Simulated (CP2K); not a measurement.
# CH4BFOSi (SMILES O=CB[SiH2]F) at B3LYP/6-31G(d) (spherical functions)

Aim: the energy change on altering one bond length of CH4BFOSi at B3LYP/6-31G* (spherical functions), from 2 runs. 

The calculation is run with CP2K 2026.2.

2 further runs of the same task are left out: 2 set aside as unsound or not needed.

## (1) The molecule

CH4BFOSi has 9 atoms, charge 0, and is taken as a singlet. SMILES: `O=CB[SiH2]F`. The shape is that of a PBE0-D4/def2-TZVP optimisation. This is one conformer, not always the lowest.

Bond lengths: O1–C2 1.227 Å, C2–B3 1.522 Å, B3–Si4 2.001 Å, Si4–F5 1.610 Å, C2–H6 1.099 Å, B3–H7 1.195 Å, Si4–H8 1.489 Å, Si4–H9 1.486 Å. Some angles: O1–C2–B3 90.0°, C2–B3–Si4 120.9°, B3–Si4–F5 110.9°, O1–C2–H6 122.9°, B3–C2–H6 147.1°, C2–B3–H7 117.0°, Si4–B3–H7 122.0°, B3–Si4–H8 109.8°, B3–Si4–H9 112.6°, F5–Si4–H8 107.4°.

## (2) The energy at B3LYP/6-31G(d) (spherical functions)

File gas.inp:

```
&FORCE_EVAL
 METHOD QS
 &DFT
  BASIS_SET_FILE_NAME ./6_31gs.basis
  POTENTIAL_FILE_NAME POTENTIAL
  CHARGE 0
  MULTIPLICITY 1
  &QS
   METHOD GAPW
   EPS_DEFAULT 1.0E-10
  &END QS
  &MGRID
   CUTOFF 280
   REL_CUTOFF 50
   NGRIDS 4
  &END MGRID
  &POISSON
   PERIODIC NONE
   POISSON_SOLVER MULTIPOLE
  &END POISSON
  &SCF
   SCF_GUESS ATOMIC
   EPS_SCF 1.0E-07
   MAX_SCF 150
   ADDED_MOS 10
   &DIAGONALIZATION
    ALGORITHM STANDARD
   &END DIAGONALIZATION
   &MIXING
    METHOD DIRECT_P_MIXING
    ALPHA 0.4
   &END MIXING
  &END SCF
  &XC
   &XC_FUNCTIONAL
    &HYB_GGA_XC_B3LYP
    &END HYB_GGA_XC_B3LYP
   &END XC_FUNCTIONAL
   &HF
    FRACTION 0.2
    &SCREENING
     EPS_SCHWARZ 1.0E-10
     SCREEN_ON_INITIAL_P F
    &END SCREENING
    &INTERACTION_POTENTIAL
     POTENTIAL_TYPE COULOMB
    &END INTERACTION_POTENTIAL
    &MEMORY
     MAX_MEMORY 1050
    &END MEMORY
   &END HF
  &END XC
  &PRINT
   &MOMENTS
    PERIODIC F
    REFERENCE COM
    MAX_MOMENT 1
   &END MOMENTS
   &MO ON
    ENERGIES T
    OCCUPATION_NUMBERS T
    NDIGITS 6
    &EACH
     QS_SCF 0
    &END EACH
    ADD_LAST NUMERIC
   &END MO
   &LOWDIN ON
   &END LOWDIN
   &HIRSHFELD OFF
   &END HIRSHFELD
  &END PRINT
 &END DFT
 &SUBSYS
  &CELL
   ABC [angstrom] 10 11.9 10.7
   PERIODIC NONE
  &END CELL
  &COORD
   O     -0.789500     0.780400     1.703800
   C     -0.128300     1.442100     0.910400
   B      0.628100     0.188700     0.495800
   Si    -0.077200    -1.007600    -0.945000
   F     -1.360800    -0.349200    -1.659700
   H     -0.262400     2.525000     0.778500
   H      1.608700    -0.084900     1.121700
   H      0.964000    -1.202600    -1.991900
   H     -0.494200    -2.338100    -0.430900
  &END COORD
  &TOPOLOGY
   &CENTER_COORDINATES
   &END CENTER_COORDINATES
  &END TOPOLOGY
  &KIND O
   BASIS_SET 6-31Gs
   POTENTIAL ALL
   LEBEDEV_GRID 194
   RADIAL_GRID 100
  &END KIND
  &KIND C
   BASIS_SET 6-31Gs
   POTENTIAL ALL
   LEBEDEV_GRID 194
   RADIAL_GRID 100
  &END KIND
  &KIND B
   BASIS_SET 6-31Gs
   POTENTIAL ALL
   LEBEDEV_GRID 194
   RADIAL_GRID 100
  &END KIND
  &KIND Si
   BASIS_SET 6-31Gs
   POTENTIAL ALL
   LEBEDEV_GRID 194
   RADIAL_GRID 100
  &END KIND
  &KIND F
   BASIS_SET 6-31Gs
   POTENTIAL ALL
   LEBEDEV_GRID 194
   RADIAL_GRID 100
  &END KIND
  &KIND H
   BASIS_SET 6-31Gs
   POTENTIAL ALL
   LEBEDEV_GRID 194
   RADIAL_GRID 100
  &END KIND
 &END SUBSYS
&END FORCE_EVAL

&GLOBAL
 PROJECT_NAME gas
 RUN_TYPE ENERGY
 PRINT_LEVEL MEDIUM
&END GLOBAL
```

Run with:

```console
OMP_NUM_THREADS=1 cp2k.psmp gas.inp > gas.out
```

Log:

```text
CP2K| version string:                                       CP2K version 2026.2
[...]
 GLOBAL| Method name                                                        CP2K
[...]
 GLOBAL| Run type                                                         ENERGY
[...]
 DFT| Spin restricted Kohn-Sham (RKS) calculation                            RKS
 DFT| Multiplicity                                                             1
[...]
 DFT| Charge                                                                   0
[...]
 FUNCTIONAL| HYB_GGA_XC_B3LYP:
[...]
 QS| Method:                                                                GAPW
[...]
 QS| Density cutoff [a.u.]:                                                140.0
[...]
 QS| Relative density cutoff [a.u.]:                                        25.0
[...]
                             - Atoms:                                          9
[...]
                             - Spherical basis functions:                     82
[...]
 Number of electrons:                                                         46
[...]
     1 P_Mix/Diag. 0.40E+00    6.3     0.69654991      -530.5204314147 -5.31E+02
[...]
    16 DIIS/Diag.  0.17E-06    1.4     0.00000009      -529.9179587902  9.09E-13
  *** SCF run converged in    16 steps ***
[...]
  Overlap energy of the core charge distribution:               0.00000961380298
  Self energy of the core charge distribution:               -354.14089742072997
  Core Hamiltonian energy:                                   -184.67458800692259
  Hartree energy:                                              96.53099102399740
  Exchange-correlation energy:                                -14.13215244754196
  Hartree-Fock Exchange energy:                                -9.83437098900549
[...]
                     Mulliken Population Analysis
 #  Atom  Element  Kind  Atomic population                           Net charge
       1     O        1          8.340995                             -0.340995
       2     C        2          5.817136                              0.182864
       3     B        3          5.062757                             -0.062757
       4     Si       4         13.355114                              0.644886
       5     F        5          9.405833                             -0.405833
       6     H        6          0.843670                              0.156330
       7     H        6          0.986625                              0.013375
       8     H        6          1.099486                             -0.099486
       9     H        6          1.088385                             -0.088385
 # Total charge                             46.000000                  0.000000
[...]
  Dipole moment [Debye]
    X=  0.1483597E+01 Y=  0.1574392E+01 Z=  0.2093149E+00  Total=      2.1733803
 ENERGY| Total FORCE_EVAL ( QS ) energy [hartree]           -529.917958790222087
[...]
```

Run time: 28 s. Hardware: 1 thread of Arm Neoverse V2, shared host; peak memory 0.69 GiB.

## (3) The distorted shape

File calc.inp:

```
&GLOBAL
 PROJECT_NAME calc
 RUN_TYPE ENERGY
 PRINT_LEVEL MEDIUM
&END
&FORCE_EVAL
 METHOD QUICKSTEP
 &DFT
  BASIS_SET_FILE_NAME ./6_31gs.basis
  POTENTIAL_FILE_NAME POTENTIAL
  CHARGE 0
  MULTIPLICITY 1
  # Quickstep
  &QS
   METHOD GAPW
   EPS_DEFAULT 1.0E-10
  &END
  &MGRID
   CUTOFF 280
   REL_CUTOFF 50
   NGRIDS 4
  &END
  &POISSON
   PERIODIC NONE
   POISSON_SOLVER MULTIPOLE
  &END
  &SCF
   SCF_GUESS ATOMIC
   EPS_SCF 1.0E-07
   MAX_SCF 150
   ADDED_MOS 5
   &DIAGONALIZATION
    ALGORITHM STANDARD
   &END
   &MIXING
    METHOD DIRECT_P_MIXING
    ALPHA 0.4
   &END
  &END
  # functional
  &XC
   &XC_FUNCTIONAL
    &HYB_GGA_XC_B3LYP
    &END
   &END
   &HF
    FRACTION 0.2
    &SCREENING
     EPS_SCHWARZ 1.0E-10
     SCREEN_ON_INITIAL_P F
    &END
    &INTERACTION_POTENTIAL
     POTENTIAL_TYPE COULOMB
    &END
    &MEMORY
     MAX_MEMORY 1050
    &END
   &END
  &END
  &PRINT
   &MOMENTS
    PERIODIC F
    REFERENCE COM
    MAX_MOMENT 1
   &END
   &MO ON
    ENERGIES T
    OCCUPATION_NUMBERS T
    NDIGITS 6
    &EACH
     QS_SCF 0
    &END
    ADD_LAST NUMERIC
   &END
   &LOWDIN ON
   &END
   &HIRSHFELD OFF
   &END
  &END
 &END
 # atoms, cell and kinds
 &SUBSYS
  &CELL
   ABC [angstrom] 10.2 11.9 10.7
   PERIODIC NONE
  &END
  &COORD
   O     -0.596987     0.681654     1.810990
   C      0.064213     1.343354     1.017590
   B      0.820613     0.089954     0.602990
   Si     0.115313    -1.106346    -0.837810
   F     -1.360800    -0.349200    -1.659700
   H     -0.069887     2.426254     0.885690
   H      1.801213    -0.183646     1.228890
   H      1.156513    -1.301346    -1.884710
   H     -0.301687    -2.436846    -0.323710
  &END
  &TOPOLOGY
   &CENTER_COORDINATES
   &END
  &END
  &KIND O
   BASIS_SET 6-31Gs
   POTENTIAL ALL
   LEBEDEV_GRID 194
   RADIAL_GRID 100
  &END
  &KIND C
   BASIS_SET 6-31Gs
   POTENTIAL ALL
   LEBEDEV_GRID 194
   RADIAL_GRID 100
  &END
  &KIND B
   BASIS_SET 6-31Gs
   POTENTIAL ALL
   LEBEDEV_GRID 194
   RADIAL_GRID 100
  &END
  &KIND Si
   BASIS_SET 6-31Gs
   POTENTIAL ALL
   LEBEDEV_GRID 194
   RADIAL_GRID 100
  &END
  &KIND F
   BASIS_SET 6-31Gs
   POTENTIAL ALL
   LEBEDEV_GRID 194
   RADIAL_GRID 100
  &END
  &KIND H
   BASIS_SET 6-31Gs
   POTENTIAL ALL
   LEBEDEV_GRID 194
   RADIAL_GRID 100
  &END
 &END
&END
```

Run with:

```console
OMP_NUM_THREADS=1 cp2k.psmp -i calc.inp > calc.out 2>&1
```

Log, cut to the lines that bear on the results:

```text
CP2K| version string:                                       CP2K version 2026.2
[...]
 GLOBAL| Method name                                                        CP2K
[...]
 GLOBAL| Run type                                                         ENERGY
[...]
 DFT| Spin restricted Kohn-Sham (RKS) calculation                            RKS
 DFT| Multiplicity                                                             1
[...]
 DFT| Charge                                                                   0
[...]
 FUNCTIONAL| HYB_GGA_XC_B3LYP:
[...]
 QS| Method:                                                                GAPW
[...]
 QS| Density cutoff [a.u.]:                                                140.0
[...]
 QS| Relative density cutoff [a.u.]:                                        25.0
[...]
                             - Atoms:                                          9
[...]
                             - Spherical basis functions:                     82
[...]
 Number of electrons:                                                         46
[...]
     1 P_Mix/Diag. 0.40E+00    6.3     0.70241907      -530.3475336761 -5.30E+02
[...]
    17 DIIS/Diag.  0.22E-06    1.4     0.00000008      -529.8974932333 -1.14E-13
  *** SCF run converged in    17 steps ***
[...]
  Overlap energy of the core charge distribution:               0.00000958935385
  Self energy of the core charge distribution:               -354.14089742072997
  Core Hamiltonian energy:                                   -184.92328724957633
  Hartree energy:                                              96.83424419496859
  Exchange-correlation energy:                                -14.10305270459167
  Hartree-Fock Exchange energy:                                -9.81756024050202
[...]
                     Mulliken Population Analysis
 #  Atom  Element  Kind  Atomic population                           Net charge
       1     O        1          8.335937                             -0.335937
       2     C        2          5.810960                              0.189040
       3     B        3          5.055164                             -0.055164
       4     Si       4         13.384014                              0.615986
[...]
  Dipole moment [Debye]
    X=  0.2321544E+01 Y=  0.1279243E+01 Z=  0.8032369E+00  Total=      2.7696965
 ENERGY| Total FORCE_EVAL ( QS ) energy [hartree]           -529.897493233291470
[...]
```

It took 30 s on 1 thread of Arm Neoverse V2, shared host; peak memory 0.69 GiB.

## (4) Results

At B3LYP/6-31G* (spherical functions):

```
                                                          quantity          value
                                         first shape: total energy  -529.91796 Eh
                                        first shape: dipole moment         2.17 D
                                          first shape: HOMO energy       -7.71 eV
                                          first shape: LUMO energy       -1.79 eV
                                        first shape: HOMO–LUMO gap        5.92 eV
                                     distorted shape: total energy  -529.89749 Eh
                                    distorted shape: dipole moment         2.77 D
                                      distorted shape: HOMO energy       -7.89 eV
                                      distorted shape: LUMO energy       -1.91 eV
                                    distorted shape: HOMO–LUMO gap        5.98 eV
energy change with the Si4–F5 bond stretched from 1.610 to 1.851 Å       0.557 eV
```

In words: With the Si4–F5 bond stretched from 1.610 to 1.851 Å the energy rises by 0.56 eV (12.8 kcal/mol). The first shape isn't relaxed at this level, so the change isn't measured from a minimum.
